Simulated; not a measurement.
This script makes vertical energies of changing the electron count of C2H6O2Si, SMILES C=CO[SiH2]O with the program, Python API.

`ip.py`:
```python
"""Vertical ionisation energy of C2H6O2Si."""

import dft


def single_point(molecule, charge=0, unpaired=0):
    calc = (
        molecule.calculation()
        .basis(gaussian="def2-SVPD")  # the orbital basis, by name
        .functional("R2SCAN0")
    )
    if charge:
        calc = calc.charge(charge)
    if unpaired:
        calc = calc.spin("collinear", total=unpaired)
    report = calc.run(threads=1, pin="off").report
    if report["published_state_doubts"]:
        print("  doubts:", report["published_state_doubts"])
    return report["free_energy_ev"]

GEOMETRY = """
C    -0.28140    2.16360    0.40220
C    -0.01300    1.01380   -0.11810
O     0.15240   -0.07180    0.67600
Si    0.64510   -1.54530    0.04040
O    -0.69930   -2.10740   -0.88680
H    -0.48050    3.08340   -0.25550
H    -0.41760    2.34880    1.46440
H     0.15030    0.87820   -1.19000
H     0.81840   -2.51070    1.17530
H     1.77410   -1.44340   -0.79250
H    -1.58310   -1.86620   -0.49470
"""

mol = dft.Crystal.molecule()
for line in GEOMETRY.strip().splitlines():
    symbol, *xyz = line.split()
    mol = mol.atom(symbol, [float(v) for v in xyz])

# total-energy differences at one geometry
parent = single_point(mol, 0, 0)
cation = single_point(mol, 1, 1)
print(f"E(N)   = {parent:.5f} eV")
print(f"E(N-1) = {cation:.5f} eV  (1 unpaired)")
print(f"vertical ionisation energy {cation - parent:.3f} eV")
```

What does it cost to change the electron count at this fixed geometry?

At this unrelaxed geometry removing an electron costs 9.35 eV.

The run itself:

```console
$ python ip.py
E(N)   = -14132.60796 eV
E(N-1) = -14123.25937 eV  (1 unpaired)
vertical ionisation energy 9.349 eV
```

Notes:
- Total energies depend on the basis set; only differences at equal settings carry meaning.
- The geometry is a force-field or estimated start, not a minimum of this method, and the basis set is short of its limit. All parts are taken at fixed geometry, without zero-point energy. At an unrelaxed start these energies can be a whole eV from those at the minimum, and a small affinity can change sign.
- Hardware and time: 30 s on 1 thread of Arm Neoverse V2, with other jobs on the host, peak memory 0.56 GiB.
